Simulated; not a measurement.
Geometry optimisation, DFT PBE-D3(BJ), scalar-relativistic, plane waves, PAW.

Input:

```yaml
crystal:
  lattice:
    - [5.916928, 0.0, 0.0]
    - [0.0, 5.3368, 0.0]
    - [0.0, 0.0, 17.764311]
  atoms:
    - { symbol: Si, position: [0.0, 0.0, 0.0562926] }
    - { symbol: Si, position: [0.5, 0.25, 0.0562926] }
    - { symbol: O, position: [0.0, 0.0, 0.1579485] }
    - { symbol: O, position: [0.1948, 0.25, 0.0562926] }
    - { symbol: O, position: [0.5, 0.0, 0.1211765] }
    - { symbol: O, position: [0.8052, 0.25, 0.0562926] }
    - { symbol: Si, position: [0.5, 0.0, 0.2228324] }
    - { symbol: Si, position: [0.0, 0.25, 0.2228324] }
    - { symbol: O, position: [0.5, 0.0, 0.3244883] }
    - { symbol: O, position: [0.6948, 0.25, 0.2228324] }
    - { symbol: O, position: [0.0, 0.0, 0.2877163] }
    - { symbol: O, position: [0.3052, 0.25, 0.2228324] }
    - { symbol: Si, position: [0.0, 0.5, 0.0562926] }
    - { symbol: Si, position: [0.5, 0.75, 0.0562926] }
    - { symbol: O, position: [0.0, 0.5, 0.1579485] }
    - { symbol: O, position: [0.1948, 0.75, 0.0562926] }
    - { symbol: O, position: [0.5, 0.5, 0.1211765] }
    - { symbol: O, position: [0.8052, 0.75, 0.0562926] }
    - { symbol: Si, position: [0.5, 0.5, 0.2228324] }
    - { symbol: Si, position: [0.0, 0.75, 0.2228324] }
    - { symbol: O, position: [0.5, 0.5, 0.3244883] }
    - { symbol: O, position: [0.6948, 0.75, 0.2228324] }
    - { symbol: O, position: [0.0, 0.5, 0.2877163] }
    - { symbol: O, position: [0.3052, 0.75, 0.2228324] }
    - { symbol: Cl, position: [0.1553199, 0.1874958, 0.3475683], spin: 1.0 }
magnetization:
  spin_polarized: true
basis:
  ecutwfc: 420.0
kpoints:
  mp_grid: { grid: [2, 2, 1] }
hamiltonian:
  xc: pbe
  dispersion: d3bj
  pseudopotentials: { kind: paw, paw: { folder: soft_1 } }
scf:
  occupations: { method: gaussian, width: 0.05 }
  lower_state_search: "off"
relax:
  f_tol: 0.03
  max_steps: 60
  adjacent_minimum: "off"
  constraints: [{ sites: [0, 1, 3, 5, 12, 13, 15, 17] }]
```

Run as:

```bash
$ dft run input.yaml --threads 2 --pin off --max-ram 5120MiB --backend cpu --events-out ev --progress --plain --runs-dir out
```

Q: Where does it end, and by what steps?

A: It converged. Limits of this set-up: coarse k mesh, thin slab, slab without dipole correction. After 20 steps the energy has fallen by 4.756 eV; Cl25 moved furthest, 1.52 Å. Parted: Si8–Cl25. Joined: O9–O21.

```csv
step,energy less start (eV),largest force component (eV/Å),accepted
0,0.0000,4.341,yes
1,-1.3825,2.951,yes
2,-2.5539,1.776,yes
3,-2.9937,1.001,yes
4,-3.2506,0.587,yes
5,-3.4126,0.443,yes
6,-3.5142,0.357,yes
7,-3.5344,0.227,yes
8,-3.5856,0.464,yes
9,-3.7037,0.840,yes
10,-4.0470,1.489,yes
11,-4.5409,1.053,yes
12,-4.6969,0.594,yes
13,-4.7233,0.494,yes
14,-4.7252,0.300,yes
15,-4.7438,0.258,yes
16,-4.7529,0.119,yes
17,-4.7555,0.080,yes
18,-4.7549,0.092,no
19,-4.7561,0.052,yes
20,-4.7562,0.020,yes
```

```xyz
25
Lattice="5.9169 0.0000 0.0000 0.0000 5.3368 0.0000 0.0000 0.0000 17.7643" Properties=species:S:1:pos:R:3
Si 0.000 0.000 1.000
Si 2.958 1.334 1.000
O 0.000 0.033 2.841
O 1.153 1.334 1.000
O 2.959 0.024 2.102
O 4.764 1.334 1.000
Si 2.958 -0.054 4.144
Si 0.000 1.399 4.058
O 2.957 -0.519 5.823
O 4.073 1.339 4.145
O 0.001 -0.026 5.137
O 1.843 1.339 4.144
Si 0.000 2.668 1.000
Si 2.958 4.003 1.000
O 0.000 2.632 2.734
O 1.153 4.003 1.000
O 2.959 2.656 2.009
O 4.764 4.003 1.000
Si 2.958 2.722 4.326
Si 0.000 3.933 3.979
O 2.958 3.309 5.925
O 4.121 3.979 3.820
O 0.000 2.696 5.091
O 1.795 3.979 3.819
Cl -0.002 -0.025 6.825
```

Whether the end is a true minimum wasn't checked by a vibrational analysis.

The run took 6.6 min on 2 threads of Arm Neoverse V2, with other jobs on the host, peak memory 1.1 GiB.
